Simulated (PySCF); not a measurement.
# C3H11AlO (SMILES C[Al-](C)(C)[OH2+]) at 3 levels

Wanted: a comparison of 3 runs (SVWN5/6-31G*, r2SCAN/6-31G*, wB97X/6-31G*) of C3H11AlO. 

Program for the calculation: PySCF 2.14.0.

## (1) Starting point

C3H11AlO has 16 atoms, charge 0, and is taken as a singlet. SMILES: `C[Al-](C)(C)[OH2+]`. Geometry: relaxed at PBE0-D4/def2-TZVP. This is one conformer, not always the lowest.

Bond lengths: C1–Al2 1.979 Å, Al2–C3 1.979 Å, Al2–C4 1.966 Å, Al2–O5 2.056 Å, C1–H6 1.097 Å, C1–H7 1.096 Å, C1–H8 1.097 Å, C3–H9 1.097 Å, C3–H10 1.097 Å, C3–H11 1.096 Å, C4–H12 1.095 Å, C4–H13 1.096 Å, C4–H14 1.095 Å, O5–H15 0.964 Å, O5–H16 0.964 Å. Some angles: C1–Al2–C3 117.8°, C1–Al2–C4 117.9°, C1–Al2–O5 96.3°, C3–Al2–C4 118.0°, C3–Al2–O5 96.3°, C4–Al2–O5 102.6°, Al2–C1–H6 113.5°, Al2–C1–H7 110.5°, Al2–C1–H8 113.0°, Al2–C3–H9 113.0°.

## (2) The energy at SVWN5/6-31G(d) (spherical functions) (run 1)

The input, calc.py:

```python
# C[Al-](C)(C)[OH2+]
from pyscf import gto, dft

mol = gto.M(
    atom='''
C     -0.637980     0.723110    -1.712710
Al     0.085580    -0.140530    -0.085580
C      1.698930     0.654370     0.740480
C     -0.210750    -2.071140     0.142530
O     -1.268240     0.678630     1.227590
H     -0.585750     1.818080    -1.686750
H     -0.069050     0.414640    -2.597260
H     -1.679210     0.445600    -1.917720
H      1.843550     0.343900     1.782560
H      1.707300     1.750610     0.717030
H      2.601530     0.334090     0.207600
H     -0.016600    -2.405220     1.167190
H      0.454110    -2.651670    -0.507280
H     -1.233710    -2.369370    -0.110180
H     -0.808840     1.221910     1.877580
H     -1.880870     1.252980     0.754900
''',
    charge=0,
    max_memory=1860,
    verbose=3,
    spin=0,
    basis='6-31g*',
)

myscf = dft.RKS(mol)
myscf.xc = 'svwn'
myscf.grids.level = 5
myscf.conv_tol = 1e-10
myscf.kernel()
if not myscf.converged:
    myscf = myscf.newton().run(myscf.mo_coeff, myscf.mo_occ)

e_tot = myscf.e_tot
print('E(%s) = %.9f' % ('SVWN5', e_tot))
```

The run is started by

```bash
$ OMP_NUM_THREADS=1 python calc.py
```

Output:

```text
converged SCF energy = -435.811904909312
E(SVWN5) = -435.811904909
```

Run time: 61 s. Hardware: 1 thread of Intel Xeon at 2.50GHz (Skylake/Cascade Lake), shared host; peak memory 0.35 GiB.

## (3) A single-point energy at r2SCAN/6-31G(d) (spherical functions) (run 2)

The input, run.py:

```python
from pyscf import gto, dft

mol = gto.M(
    atom='''
C   -0.637980   0.723110  -1.712710
Al   0.085580  -0.140530  -0.085580
C    1.698930   0.654370   0.740480
C   -0.210750  -2.071140   0.142530
O   -1.268240   0.678630   1.227590
H   -0.585750   1.818080  -1.686750
H   -0.069050   0.414640  -2.597260
H   -1.679210   0.445600  -1.917720
H    1.843550   0.343900   1.782560
H    1.707300   1.750610   0.717030
H    2.601530   0.334090   0.207600
H   -0.016600  -2.405220   1.167190
H    0.454110  -2.651670  -0.507280
H   -1.233710  -2.369370  -0.110180
H   -0.808840   1.221910   1.877580
H   -1.880870   1.252980   0.754900
''',
    charge=0,
    basis='6-31g*',
    verbose=4,
    max_memory=1860,
    spin=0,
)

myscf = dft.RKS(mol)
myscf.xc = 'r2scan'
myscf.grids.level = 5
myscf.conv_tol = 1e-10
myscf.kernel()
if not myscf.converged:
    myscf = myscf.newton().run(myscf.mo_coeff, myscf.mo_occ)

etot = myscf.e_tot
print('Final energy', etot)
```

The run is started by

```bash
$ OMP_NUM_THREADS=1 python run.py
```

Output:

```text
PySCF version 2.14.0

[... 89 lines left out ...]
converged SCF energy = -438.444679744021
Final energy -438.4446797440214
```

It took 2.1 min on 1 thread of Intel Xeon at 2.50GHz (Skylake/Cascade Lake), shared host; peak memory 0.56 GiB.

## (4) A single-point energy at wB97X/6-31G(d) (spherical functions) (run 3)

The input, input.py:

```python
from pyscf import gto, dft

mol = gto.Mole()
mol.atom = '''
C     -1.205607     1.366480    -3.236553
Al     0.161723    -0.265563    -0.161723
C      3.210512     1.236580     1.399304
C     -0.398260    -3.913887     0.269343
O     -2.396626     1.282425     2.319809
H     -1.106907     3.435673    -3.187496
H     -0.130486     0.783556    -4.908110
H     -3.173247     0.842062    -3.623966
H      3.483805     0.649877     3.368550
H      3.226329     3.308173     1.354990
H      4.916179     0.631339     0.392307
H     -0.031369    -4.545207     2.205669
H      0.858144    -5.010930    -0.958620
H     -2.331374    -4.477460    -0.208210
H     -1.528486     2.309075     3.548112
H     -3.554329     2.367789     1.426554
'''
mol.verbose = 3
mol.max_memory = 1860
mol.basis = '6-31g*'
mol.unit = 'bohr'
mol.build()

mf = dft.RKS(mol)
mf.xc = 'wb97x'
mf.grids.level = 5
mf.conv_tol = 1e-10
mf.kernel()
if not mf.converged:
    mf = mf.newton().run(mf.mo_coeff, mf.mo_occ)

etot = mf.e_tot
print(f'total energy: {etot:.8f} hartree')
```

The run is started by

```bash
$ OMP_NUM_THREADS=1 python input.py
```

Output:

```text
converged SCF energy = -438.54217159648
total energy: -438.54217160 hartree
```

It took 2.1 min on 1 thread of Intel Xeon at 2.50GHz (Skylake/Cascade Lake), shared host; peak memory 0.51 GiB.

## (5) Overview of the runs

```csv
run,level,energy (Eh),dipole moment (D),HOMO energy (eV),LUMO energy (eV),wall time
1,SVWN5/6-31G* (spherical functions),-435.811905,4.05,-5.29,-0.65,61 s
2,r2SCAN/6-31G* (spherical functions),-438.444680,4.14,-5.56,0.12,2.1 min
3,wB97X/6-31G* (spherical functions),-438.542172,4.15,-9.04,2.64,2.1 min
```

## (6) What came out

```
            quantity          value
 run 3: total energy  -438.54217 Eh
run 3: dipole moment         4.15 D
  run 3: HOMO energy       -9.04 eV
  run 3: LUMO energy        2.64 eV
run 3: HOMO–LUMO gap       11.68 eV
```

What this shows: The dipole moment (its size) runs from 4.05 D (SVWN5/6-31G*) to 4.15 D (wB97X/6-31G*). The HOMO–LUMO gap runs from 4.65 eV (SVWN5/6-31G*) to 11.68 eV (wB97X/6-31G*). Totals of different functionals can't be ranked against each other. All runs together took 5.1 min, the longest 2.1 min.
